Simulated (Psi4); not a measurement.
**A workflow on TiHSeF3 (SMILES [F][Ti]([F])([F])[SeH])**

We compute a series of 9 runs (PBE-D4/def2-SVP, PBE0-D4/def2-TZVP, PBE-D4/def2-TZVPP, r2SCAN-D4/def2-TZVPP, B3LYP-D4/def2-TZVPP, PBE0-D4/def2-TZVPP, wB97M-V/def2-TZVPP, MP2/def2-QZVPP) of TiHSeF3. 

Program for the calculation: Psi4 1.11.

### 1 Starting point

TiHSeF3: 6 atoms, total charge 0, spin state singlet. SMILES: `[F][Ti]([F])([F])[SeH]`. The shape comes from GFN2-xTB, rattled, which is rough for such elements, and wasn't checked as a minimum. The run starts from this shape.

Bond lengths: F1–Ti2 1.644 Å, Ti2–F3 1.708 Å, Ti2–F4 1.780 Å, Ti2–Se5 2.374 Å, Se5–H6 1.484 Å. Angles: F1–Ti2–F3 119.6°, F1–Ti2–F4 116.0°, F1–Ti2–Se5 99.9°, F3–Ti2–F4 115.2°, F3–Ti2–Se5 101.3°, F4–Ti2–Se5 99.5°, Ti2–Se5–H6 98.5°.

### 2 A geometry optimisation at PBE-D4/def2-SVP (density fitting) (run 1)

File f3hseti.in:

```
memory 3300 MB

molecule system {
  0 1
  F     -0.939561    -0.769060     1.209815
  Ti     0.288839    -0.631237     0.126597
  F      1.905149    -0.640131     0.679405
  F      0.024548    -1.405197    -1.454439
  Se     0.023311     1.642154    -0.502176
  H     -1.395512     1.816734    -0.103234
  units angstrom
  symmetry c1
}

set globals {
  basis def2-SVP
  reference rks
  scf_type df
  geom_maxiter 60
  max_force_g_convergence 0.0005
}

E, wfn = optimize("pbe-d4", return_wfn=True)
```

On the command line:

```console
$ psi4 -i f3hseti.in -o f3hseti.out -n 2
```

f3hseti.out:

```text
[...]
  Running in c1 symmetry.
[...]
  Nuclear repulsion =  568.490437363947194
[...]
  Multiplicity = 1
[...]
  Nalpha       = 42
  Nbeta        = 42
[...]
    Number of basis functions: 110
[...]
   @DF-RKS iter   1: -3548.80048447775971   -1.96324e+00   2.02113e-02 ADIIS/DIIS
[...]
   @DF-RKS iter   9: -3549.93654430401284   -1.81899e-12   9.89647e-09 DIIS
[...]
  @DF-RKS Final Energy: -3549.93654430401284
   => Energetics <=
    Nuclear Repulsion Energy =            550.1092984571594116
    One-Electron Energy =               -6022.5880680622585714
    Two-Electron Energy =                2082.6684403146323348
    DFT Exchange-Correlation Energy =    -160.1210009097710554
    Empirical Dispersion Energy =          -0.0052141037753989
    VV10 Nonlocal Energy =                  0.0000000000000000
    Total Energy =                      -3549.9365443040128412
[...]
  -Total Gradient:
     Atom            X                  Y                   Z
    ------   -----------------  -----------------  -----------------
       1       -0.000041798093    -0.000106077924    -0.000203758042
       2       -0.000356107594     0.000114362094     0.000106655732
       3       -0.000115498817     0.000074540530     0.000023229996
       4        0.000154192479    -0.000044504578    -0.000015832649
       5        0.000049759218    -0.000060831054    -0.000146823814
       6        0.000038212548     0.000183234482     0.000250460678
[...]
```

The script printed:

```text
Optimizer: Optimization complete!
```

Run time: 6.9 min. Hardware: 2 threads of Intel Xeon at 2.50GHz (Skylake/Cascade Lake), shared host; peak memory 0.73 GiB.

Steps, from the record of the run:

| step | energy from the first frame kept (eV) | largest force (eV/Å) |
| --- | --- | --- |
| 0 | 0.0000 | 4.2007 |
| 1 | -0.4002 | 0.6855 |
| 2 | -0.4501 | 0.3221 |
| 3 | -0.4633 | 0.1123 |
| 4 | -0.4648 | 0.0242 |
| 5 | -0.4650 | 0.0200 |

After the run. Bond lengths: F1–Ti2 1.743 Å, Ti2–F3 1.741 Å, Ti2–F4 1.747 Å, Ti2–Se5 2.435 Å, Se5–H6 1.490 Å. Angles: F1–Ti2–F3 113.1°, F1–Ti2–F4 109.1°, F1–Ti2–Se5 108.7°, F3–Ti2–F4 108.1°, F3–Ti2–Se5 107.4°, F4–Ti2–Se5 110.5°, Ti2–Se5–H6 87.3°.

### 3 A geometry optimisation at PBE0-D4/def2-TZVP (density fitting) (run 2)

File job.inp:

```
memory 3300 MB

molecule geom {
  0 1
  F     -0.960145    -0.986921     1.254411
  Ti     0.264086    -0.589826     0.079570
  F      1.882903    -0.825015     0.674156
  F      0.051699    -1.599521    -1.329814
  Se     0.041694     1.761197    -0.513240
  H     -1.380051     1.662279    -0.079570
  units angstrom
  symmetry c1
}

set {
  scf_type                df
  geom_maxiter            50
  max_force_g_convergence 0.0002
}

result = opt("pbe0-d4/def2-TZVP")
```

On the command line:

```console
$ psi4 -n 2 job.inp job.out
```

job.out:

```text
[...]
  Running in c1 symmetry.
[...]
  Nuclear repulsion =  550.109285228066256
[...]
  Multiplicity = 1
[...]
  Nalpha       = 42
  Nbeta        = 42
[...]
    Number of basis functions: 192
[...]
   @DF-RKS iter   1: -3549.70603468047511   -2.30670e+00   1.21112e-02 ADIIS/DIIS
[...]
   @DF-RKS iter   9: -3550.78125155594262   -6.36646e-12   8.38209e-09 DIIS
[...]
  @DF-RKS Final Energy: -3550.78125155594262
   => Energetics <=
    Nuclear Repulsion Energy =            553.6296734352521298
    One-Electron Energy =               -6030.0828203238124843
    Two-Electron Energy =                2046.7105686206350583
    DFT Exchange-Correlation Energy =    -121.0341897046470478
    Empirical Dispersion Energy =          -0.0044835833699083
    VV10 Nonlocal Energy =                  0.0000000000000000
    Total Energy =                      -3550.7812515559426174
[...]
  -Total Gradient:
     Atom            X                  Y                   Z
    ------   -----------------  -----------------  -----------------
       1        0.000203426890     0.000075623409    -0.000136517955
       2        0.000059080670    -0.000111637780     0.000200666973
       3        0.000116756411     0.000113774020    -0.000092811180
       4        0.000092942065    -0.000043325801    -0.000038674012
       5       -0.000002882255     0.000084914660    -0.000009743784
       6        0.000067976707    -0.000046456485     0.000006706238
[...]
```

On the terminal:

```text
Optimizer: Optimization complete!
```

Run time: 10 min. Hardware: 2 threads of Intel Xeon at 2.50GHz (Skylake/Cascade Lake), shared host; peak memory 1.1 GiB.

Steps, from the record of the run:

| step | energy from the first frame kept (eV) | largest force (eV/Å) |
| --- | --- | --- |
| 0 | 0.0000 | 0.4426 |
| 1 | -0.0063 | 0.0797 |
| 2 | -0.0069 | 0.0322 |
| 3 | -0.0073 | 0.0170 |
| 4 | -0.0074 | 0.0176 |
| 5 | -0.0078 | 0.0298 |
| 6 | -0.0135 | 0.1047 |
| 7 | -0.0144 | 0.0529 |
| 8 | -0.0163 | 0.0487 |
| 9 | -0.0161 | 0.0919 |
| 10 | -0.0168 | 0.0481 |
| 11 | -0.0171 | 0.0193 |
| 12 | -0.0171 | 0.0132 |

After the run. Bond lengths: F1–Ti2 1.744 Å, Ti2–F3 1.736 Å, Ti2–F4 1.744 Å, Ti2–Se5 2.410 Å, Se5–H6 1.474 Å. Angles: F1–Ti2–F3 112.1°, F1–Ti2–F4 108.2°, F1–Ti2–Se5 109.7°, F3–Ti2–F4 112.3°, F3–Ti2–Se5 104.9°, F4–Ti2–Se5 109.6°, Ti2–Se5–H6 88.5°.

Runs 3 to 8 aren't shown in full; the table further down has their settings and results.

### 4 A single-point energy at MP2/def2-QZVPP (density fitting, density fitting for correlation) (run 9)

File calc.dat:

```
memory 3300 mb

molecule system {
  0 1
  F
  Ti 1 1.743628
  F 2 1.736495 1 112.1158
  F 2 1.743802 3 112.33628 1 -122.04468
  Se 2 2.410009 3 104.87952 1 119.00151
  H 5 1.473824 2 88.49089 3 178.9259
  symmetry c1
}

set reference rhf
set scf_type df
set num_frozen_docc 17

e, wfn = energy("mp2/def2-QZVPP", return_wfn=True)
print_variables()
```

On the command line:

```console
$ psi4 -i calc.dat -o calc.out -n 2
```

calc.out:

```text
[...]
  Running in c1 symmetry.
[...]
  Nuclear repulsion =  553.629687619562219
[...]
  Multiplicity = 1
[...]
  Nalpha       = 42
  Nbeta        = 42
[...]
    Number of basis functions: 383
[...]
   @DF-RHF iter   1: -3546.54483968834666   -3.78119e+00   6.95825e-03 DIIS/ADIIS
[...]
   @DF-RHF iter  15: -3547.60433286570924   -8.04903e-11   4.90464e-09 DIIS
[...]
  @DF-RHF Final Energy: -3547.60433286570924
   => Energetics <=
    Nuclear Repulsion Energy =            553.6296876195622190
    One-Electron Energy =               -6028.1272100591540948
    Two-Electron Energy =                1926.8931895738826370
    Total Energy =                      -3547.6043328657096936
[...]
 Multipole Moments:
 ------------------------------------------------------------------------------------
     Multipole            Electronic (a.u.)      Nuclear  (a.u.)        Total (a.u.)
 ------------------------------------------------------------------------------------
 L = 1.  Multiply by 2.5417464519 to convert [e a0] to [Debye]
 Dipole X            :         -7.6430176            7.5111427           -0.1318749
 Dipole Y            :          2.4697378           -2.2143235            0.2554143
 Dipole Z            :          3.5428893           -3.5608816           -0.0179923
 Magnitude           :                                                    0.2880124
[...]
```

Run time: 47 s. Hardware: 2 threads of Intel Xeon at 2.50GHz (Skylake/Cascade Lake), shared host; peak memory 1.7 GiB.

### 5 Overview of the runs

| run | level | geom maxiter | max force g convergence | energy (Eh) | dipole moment (D) | HOMO energy (eV) | LUMO energy (eV) | wall time |
| --- | --- | --- | --- | --- | --- | --- | --- | --- |
| 1 | PBE-D4/def2-SVP (density fitting) | 60 | 0.0005 | -3549.936544 | 0.83 | -6.52 | -3.99 | 6.9 min |
| 2 | PBE0-D4/def2-TZVP (density fitting) | 50 | 0.0002 | -3550.781252 | 0.93 | -7.92 | -3.21 | 10 min |
| 3 | PBE0-D4/def2-TZVP (density fitting) | – | – | -3550.781252 | 0.93 | – | – | 22 min |
| 4 | PBE-D4/def2-TZVPP (density fitting) | – | – | -3550.721388 | 0.78 | -6.74 | -4.11 | 68 s |
| 5 | r2SCAN-D4/def2-TZVPP (density fitting) | – | – | timeout | – | – | – | 2 min |
| 6 | B3LYP-D4/def2-TZVPP (density fitting) | – | – | -3551.619922 | 0.92 | -7.69 | -3.45 | 68 s |
| 7 | PBE0-D4/def2-TZVPP (density fitting) | – | – | -3550.786165 | 0.87 | -7.91 | -3.17 | 93 s |
| 8 | wB97M-V/def2-TZVPP (density fitting) | – | – | timeout | – | – | – | 2 min |
| 9 | MP2/def2-QZVPP (density fitting, density fitting for correlation) | – | – | -3549.472933 | – | -10.45 | 0.92 | 47 s |

### 6 Summary of results

| quantity | value |
| --- | --- |
| run 9, MP2/def2-QZVPP: total energy | -3549.47293 Eh |
| run 9, MP2/def2-QZVPP: HOMO energy (Hartree–Fock orbitals) | -10.45 eV |
| run 9, MP2/def2-QZVPP: LUMO energy (Hartree–Fock orbitals) | 0.92 eV |
| run 9, MP2/def2-QZVPP: HOMO–LUMO gap (Hartree–Fock orbitals) | 11.37 eV |
| run 9, MP2/def2-QZVPP: correlation energy (17 core orbitals frozen) | -1868.6 mEh |

In words: Over runs 3, 4, 6, 7 the dipole moment (its size) runs from 0.78 D (PBE-D4/def2-TZVPP) to 0.93 D (PBE0-D4/def2-TZVP). The two ends differ in method and basis. Over runs 4, 6, 7 the HOMO–LUMO gap runs from 2.63 eV (PBE-D4/def2-TZVPP) to 4.73 eV (PBE0-D4/def2-TZVPP). Totals of different functionals can't be ranked against each other. All runs together took 48 min, the longest 22 min. 2 of the 9 runs did not end normally.
